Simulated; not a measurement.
**BaAl2Te4: one candidate structure**

Aim: relax BaAl2Te4 from this start, structure reported for this formula (P4/nbm, No. 125), and see where it ends.

Program: an electronic-structure code. Level of theory: DFT PBE, scalar-relativistic, plane waves, PAW. These are calculated values, not measurements.

**1. The starting structure**

It takes space group P4/nbm (No. 125, tetragonal). Conventional cell: a = 8.516 Å, b = 8.516 Å, c = 6.713 Å, α = 90.00°, β = 90.00°, γ = 90.00°. Ba (site symmetry 422) has 8 Te at 3.59 Å as nearest neighbours. Al (site symmetry -42m) is surrounded by 4 Te at 2.64 Å. Al (site symmetry -42m) has 4 Te at 2.62 Å as nearest neighbours. Te (site symmetry m) has 2 Al at 2.62 to 2.64 Å and 2 Ba at 3.59 Å as nearest neighbours.

Structure file:

```
CELL_PARAMETERS angstrom
8.51600 0.00000 0.00000
0.00000 8.51600 0.00000
0.00000 0.00000 6.71300
ATOMIC_POSITIONS crystal
Ba 0.00000 0.00000 0.00000
Ba 0.50000 0.50000 0.00000
Al 0.50000 0.00000 0.00000
Al 0.00000 0.50000 0.00000
Al 0.50000 0.00000 0.50000
Al 0.00000 0.50000 0.50000
Te 0.66800 0.83200 0.74840
Te 0.16800 0.66800 0.74840
Te 0.33200 0.16800 0.74840
Te 0.83200 0.33200 0.74840
Te 0.66800 0.16800 0.25160
Te 0.16800 0.33200 0.25160
Te 0.33200 0.83200 0.25160
Te 0.83200 0.66800 0.25160
```

(A quick probe on a coarse mesh, which set the mesh and smearing, is not shown.)

**3. Full relaxation**

input.yaml

```yaml
crystal:
  lattice:
    - [8.516, 0.0, 0.0]
    - [0.0, 8.516, 0.0]
    - [0.0, 0.0, 6.713]
  atoms:
    - { symbol: Ba, position: [0.0, 0.0, 0.0] }
    - { symbol: Ba, position: [0.5, 0.5, 0.0] }
    - { symbol: Al, position: [0.5, 0.0, 0.0] }
    - { symbol: Al, position: [0.0, 0.5, 0.0] }
    - { symbol: Al, position: [0.5, 0.0, 0.5] }
    - { symbol: Al, position: [0.0, 0.5, 0.5] }
    - { symbol: Te, position: [0.668, 0.832, 0.7484] }
    - { symbol: Te, position: [0.168, 0.668, 0.7484] }
    - { symbol: Te, position: [0.332, 0.168, 0.7484] }
    - { symbol: Te, position: [0.832, 0.332, 0.7484] }
    - { symbol: Te, position: [0.668, 0.168, 0.2516] }
    - { symbol: Te, position: [0.168, 0.332, 0.2516] }
    - { symbol: Te, position: [0.332, 0.832, 0.2516] }
    - { symbol: Te, position: [0.832, 0.668, 0.2516] }
basis:
  ecutwfc: 420
kpoints:
  mp_grid: { grid: [4, 4, 4] }
hamiltonian:
  xc: pbe
scf:
  occupations: { method: gaussian, width: 0.02 }
output:
  forces: true
  stress: true
  eigenvalues: true
relax:
  adjacent_minimum: "off"
  f_tol: 0.01
  max_steps: 80
  cell: { stress_tol: 0.05 }
```

Command:

```
dft run input.yaml --threads 1 --pin off --max-ram 2560MiB --backend cpu --events-out ev --progress --plain --runs-dir out
```

Before running it: what results should come out?

**Answer**, as computed:

Formation energies count from the elements, computed with the same settings in runs not shown here.

| quantity | value |
| --- | --- |
| cell | a = 8.671 Å, b = 8.671 Å, c = 6.751 Å, α = 90.00°, β = 90.00°, γ = 90.00° |
| space group | P4/nbm (No. 125) |
| volume | 36.25 Å³/atom |
| gap on the mesh | 1.55 eV |
| formation energy from the elements | -0.910 eV/atom |

**Reading.** The space group stayed P4/nbm, and from the first guess the volume went from 34.77 to 36.25 Å³/atom. With -0.91 eV/atom it lies under the elements, which doesn't yet make it stable against other compounds of them. These runs have no spin-orbit coupling; with Te it would split and shift bands.

These are semilocal Kohn-Sham gaps, which aren't the measured quantity. Such gaps usually fall short of the measured ones; spin-orbit coupling, left out here, narrows gaps with Te, so the two errors partly cancel.

Wall time of the runs with 14 atoms in the input: PBE single point, 39 s; PBE cell relaxation, 6.1 min. They ran on one thread of Intel Xeon at 2.7 GHz. The times give a sense of scale, and aren't a controlled comparison. The hosts were shared, and the program was a development build.
